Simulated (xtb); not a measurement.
# doublet C2H6AlN−, step by step

Wanted: a geometry optimisation (doublet C2H6AlN−, GFN0-xTB), then vibrational wavenumbers (doublet C2H6AlN−, GFN0-xTB) of C2H6AlN. 

Program for the calculation: xtb 6.7.1.

5 further runs of the same task are left out: 5 set aside as unsound or not needed.

## (1) The system as given

C2H6AlN−: 10 atoms, total charge -1, spin state doublet. As SMILES of the parent species, `[NH2][Al]1[CH2][CH2]1`. The shape comes from a force field and isn't a relaxed structure. That shape belongs to the parent species and isn't relaxed for this state. The run starts from this shape.

Bond lengths: N1–Al2 1.849 Å, Al2–C3 1.962 Å, Al2–C4 2.053 Å, C3–C4 1.572 Å, N1–H5 1.057 Å, N1–H6 1.101 Å, C3–H7 1.109 Å, C3–H8 1.140 Å, C4–H9 1.037 Å, C4–H10 1.140 Å. Some angles: N1–Al2–C3 149.3°, N1–Al2–C4 149.4°, C3–Al2–C4 46.0°, Al2–C3–C4 70.0°, Al2–C4–C3 63.9°, Al2–N1–H5 111.0°, Al2–N1–H6 108.9°, Al2–C3–H7 119.2°, Al2–C3–H8 117.9°, C4–C3–H7 112.1°.

## (2) A structure relaxation at GFN0-xTB (run 1)

File .CHRG:

```
-1
```

File .UHF:

```
1
```

File coord:

```
$coord
     -3.558354292670      2.022195925962     -2.105910793283  n
     -1.349264452983      0.267018301410     -0.046298290053  al
      1.057868684566     -2.515225471877      0.406102144182  c
      2.141059699201     -0.030046645382      1.620062206642  c
     -2.647695273213      2.632010546379     -3.776617660065  h
     -4.101839526113      3.793247249961     -1.157079306108  h
      0.660081335332     -3.987133150348      1.843049889348  h
      2.309812242130     -3.047939266409     -1.264415749987  h
      3.638667652967      0.856801824905      0.717906954745  h
      2.006700171740     -0.087683292183      3.768680810341  h
$end
```

Launch:

```console
$ xtb coord --opt vtight --pop --molden --gfn 0 --parallel 1 | tee coord.out
```

The program printed:

```text
* xtb version 6.7.1
[...]
          :  # basis functions                  34          :
[...]
          :  # electrons                        23          :
[...]
 Zeroth order Hamiltonian       ...        0 min,  0.001 sec ( 10.633%)
[...]
   *** GEOMETRY OPTIMIZATION CONVERGED AFTER 46 ITERATIONS ***
[...]
         ::                     SUMMARY                     ::
         :::::::::::::::::::::::::::::::::::::::::::::::::::::
         :: total energy             -13.104545776853 Eh    ::
         :: gradient norm              0.000067501412 Eh/a0 ::
         :: HOMO-LUMO gap              4.192405665566 eV    ::
         ::.................................................::
         :: H0 energy                -12.002738557287 Eh    ::
         :: repulsion energy           0.130680062048 Eh    ::
         :: electrostat energy        -1.230122974053 Eh    ::
         :: -> Gsolv                   0.000000000000 Eh    ::
         ::    -> Gsasa                0.000000000000 Eh    ::
         ::    -> Gshift               0.000000000000 Eh    ::
         :: dispersion energy         -0.002364307561 Eh    ::
         :: short-range corr.         -0.000000000000 Eh    ::
         :: add. restraining           0.000000000000 Eh    ::
         :: total charge              -1.000000000000 e     ::
         :::::::::::::::::::::::::::::::::::::::::::::::::::::
[...]
        12        1.0000           -0.3517436              -9.5714 (HOMO)
        13                         -0.1976755              -5.3790 (LUMO)
[...]
     #   Z          covCN         q      C6AA      α(0)
     1   7 n        2.496    -1.343    72.567    12.750
     2  13 al       2.405     0.333   145.139    23.956
     3   6 c        3.628    -0.334    31.263     8.138
     4   6 c        3.621    -0.295    30.240     8.011
     5   1 h        0.864     0.328     0.636     1.249
     6   1 h        0.860     0.305     0.699     1.309
     7   1 h        0.924    -0.008     3.203     2.799
     8   1 h        0.923     0.035     2.517     2.481
     9   1 h        0.924    -0.002     3.096     2.752
    10   1 h        0.922    -0.018     3.390     2.880
[...]
     #   Z sym  total        # sym  WBO       # sym  WBO       # sym  WBO
 ---------------------------------------------------------------------------
     1   7 n    2.733 --     6 h    0.968     5 h    0.937     2 al   0.785
     2  13 al   2.323 --     1 n    0.785     3 c    0.716     4 c    0.666
     3   6 c    3.655 --     4 c    1.001     7 h    0.987     8 h    0.923
                             2 al   0.716
     4   6 c    3.618 --     3 c    1.001     9 h    0.986    10 h    0.938
                             2 al   0.666
     5   1 h    0.970 --     1 n    0.937
     6   1 h    0.973 --     1 n    0.968
     7   1 h    0.996 --     3 c    0.987
     8   1 h    0.991 --     3 c    0.923
     9   1 h    0.997 --     4 c    0.986
    10   1 h    0.994 --     4 c    0.938
 ---------------------------------------------------------------------------
[...]
          | TOTAL ENERGY              -13.104545776853 Eh   |
          | GRADIENT NORM               0.000067501412 Eh/α |
          | HOMO-LUMO GAP               4.192405665566 eV   |
           -------------------------------------------------
[...]
```

Standard error:

```text
normal termination of xtb
```

Wall time 0.29 s (1 thread of Intel Xeon Platinum 8259CL at 2.50GHz (Skylake/Cascade Lake), shared host).

Step by step:

```csv
step,energy from the first frame kept (eV)
0,0.0000
2,-0.9489
4,-1.0238
6,-1.0400
8,-1.0662
10,-1.0832
12,-1.0975
14,-1.1064
16,-1.1107
18,-1.1270
20,-1.1573
22,-1.1771
24,-1.1835
26,-1.1857
28,-1.1865
30,-1.1876
32,-1.1882
34,-1.1886
36,-1.1888
38,-1.1888
40,-1.1889
42,-1.1889
44,-1.1889
45,-1.1889
```

After the run. Bond lengths: N1–Al2 1.934 Å, Al2–C3 2.090 Å, C3–C4 1.591 Å, N1–H5 1.017 Å, N1–H6 1.009 Å, C3–H7 1.095 Å, C3–H8 1.106 Å, C4–H9 1.096 Å, C4–H10 1.106 Å. Some angles: N1–Al2–C3 114.5°, Al2–C3–C4 68.5°, Al2–N1–H5 105.0°, Al2–N1–H6 148.1°, Al2–C3–H7 152.9°, Al2–C3–H8 98.5°, C4–C3–H7 112.5°, C4–C3–H8 107.2°, C3–C4–H9 112.1°, C3–C4–H10 107.0°.

## (3) Anion: the harmonic vibrations at GFN0-xTB (run 2)

File coord:

```
$coord
     -3.067592418105      2.333849558435     -1.830521005141  n
     -1.849550547216      0.674821199104      1.188807807741  al
      0.686556398338     -2.279123089866      0.524644663980  c
      2.069439079078      0.115065423728      1.704362889061  c
     -1.921038886511      1.707235272771     -3.239198447482  h
     -4.392498301341      3.433405601310     -2.650340889788  h
      1.616566213311     -4.056788455302      1.028256676193  h
      0.819328555854     -2.108669793425     -1.553298182659  h
      4.031711789628      0.274407130557      1.062271746436  h
      2.164114357921     -0.190975722155      3.770494947421  h
$end
```

Launch:

```console
$ xtb coord --pop --molden --chrg -1 --uhf 1 --gfn0 --hess -P 1 > xtb.out 2> xtb.err
```

The program printed (excerpt; [...] marks lines left out):

```text
* xtb version 6.7.1
[...]
          :  # basis functions                  34          :
[...]
          :  # electrons                        23          :
[...]
 Zeroth order Hamiltonian       ...        0 min,  0.001 sec ( 10.582%)
[...]
         ::                     SUMMARY                     ::
         :::::::::::::::::::::::::::::::::::::::::::::::::::::
         :: total energy             -13.104545777023 Eh    ::
         :: gradient norm              0.000066015736 Eh/a0 ::
         :: HOMO-LUMO gap              4.192407360550 eV    ::
         ::.................................................::
         :: H0 energy                -12.002739449712 Eh    ::
         :: repulsion energy           0.130680861850 Eh    ::
         :: electrostat energy        -1.230122882409 Eh    ::
         :: -> Gsolv                   0.000000000000 Eh    ::
         ::    -> Gsasa                0.000000000000 Eh    ::
         ::    -> Gshift               0.000000000000 Eh    ::
         :: dispersion energy         -0.002364306752 Eh    ::
         :: short-range corr.         -0.000000000000 Eh    ::
         :: add. restraining           0.000000000000 Eh    ::
         :: total charge              -1.000000000000 e     ::
         :::::::::::::::::::::::::::::::::::::::::::::::::::::
[...]
        12        1.0000           -0.3517442              -9.5714 (HOMO)
        13                         -0.1976761              -5.3790 (LUMO)
[...]
 projected vibrational frequencies (cm⁻¹)
eigval :       -0.00    -0.00    -0.00     0.00     0.00     0.00
eigval :       65.60   112.54   130.90   188.07   228.45   238.09
eigval :      338.64   352.45   382.69   398.14   869.50   874.42
eigval :      930.33  1069.18  1127.28  1315.44  1405.69  1420.20
eigval :     2876.37  2878.33  2994.93  3002.07  3282.45  3410.01
 reduced masses (amu)
   1: 11.05   2: 14.98   3: 15.65   4: 14.43   5: 15.42   6: 15.36   7: 11.13   8: 12.65
   9:  4.23  10:  3.93  11:  3.98  12:  3.69  13: 11.02  14:  7.61  15: 16.61  16: 12.55
[...]
          | TOTAL ENERGY              -13.104545777023 Eh   |
          | TOTAL ENTHALPY            -13.027265395389 Eh   |
          | TOTAL FREE ENERGY         -13.067663448851 Eh   |
          | GRADIENT NORM               0.000066015736 Eh/α |
[...]
```

Standard error:

```text
normal termination of xtb
```

It also wrote vibspectrum:

```text
$vibrational spectrum
#  mode     symmetry     wave number   IR intensity    selection rules
#                         cm**(-1)      (km*mol⁻¹)        IR
     1                      -0.00         0.00000          -
     2                      -0.00         0.00000          -
     3                      -0.00         0.00000          -
     4                       0.00         0.00000          -
     5                       0.00         0.00000          -
     6                       0.00         0.00000          -
     7        a             65.60         1.78399         YES
     8        a            112.54         2.68470         YES
     9        a            130.90        34.17826         YES
    10        a            188.07        63.55516         YES
    11        a            228.45       147.95499         YES
    12        a            238.09        80.61292         YES
    13        a            338.64        13.76353         YES
    14        a            352.45         5.57573         YES
    15        a            382.69         9.67389         YES
    16        a            398.14        11.36953         YES
    17        a            869.50         3.27098         YES
    18        a            874.42         6.42898         YES
    19        a            930.33         4.59147         YES
    20        a           1069.18         0.28803         YES
    21        a           1127.28         0.64062         YES
    22        a           1315.44        24.67372         YES
    23        a           1405.69         1.46980         YES
    24        a           1420.20         1.49356         YES
    25        a           2876.37        81.37820         YES
    26        a           2878.33        11.69002         YES
    27        a           2994.93        42.16508         YES
    28        a           3002.07        89.51491         YES
    29        a           3282.45        61.37162         YES
    30        a           3410.01        19.20049         YES
$end
```

Run time: 0.34 s. Hardware: 1 thread of Intel Xeon Platinum 8259CL at 2.50GHz (Skylake/Cascade Lake), shared host.

## (4) Results

```
                                       quantity         value
       run 1, GFN0-xTB: total energy at the end  -13.10455 Eh
   run 1, GFN0-xTB: HOMO energy (partly filled)      -9.57 eV
                   run 1, GFN0-xTB: LUMO energy      -5.38 eV
             run 1, GFN0-xTB: dispersion energy  -6.21 kJ/mol
run 1, GFN0-xTB: mean polarisability (D4 model)    66.3 bohr³
                            anion: total energy  -13.10455 Eh
             anion: HOMO energy (partly filled)      -9.57 eV
                             anion: LUMO energy      -5.38 eV
                       anion: dispersion energy  -6.21 kJ/mol
          anion: mean polarisability (D4 model)    66.3 bohr³
              anion: lowest harmonic wavenumber       66 cm⁻¹
             anion: highest harmonic wavenumber     3410 cm⁻¹
                       anion: zero-point energy  178.8 kJ/mol
```

What this shows: The optimisation (run 1, GFN0-xTB) took 46 steps and changed the energy by -1.189 eV. All 24 modes (anion) are real, so the shape is a minimum at this level.
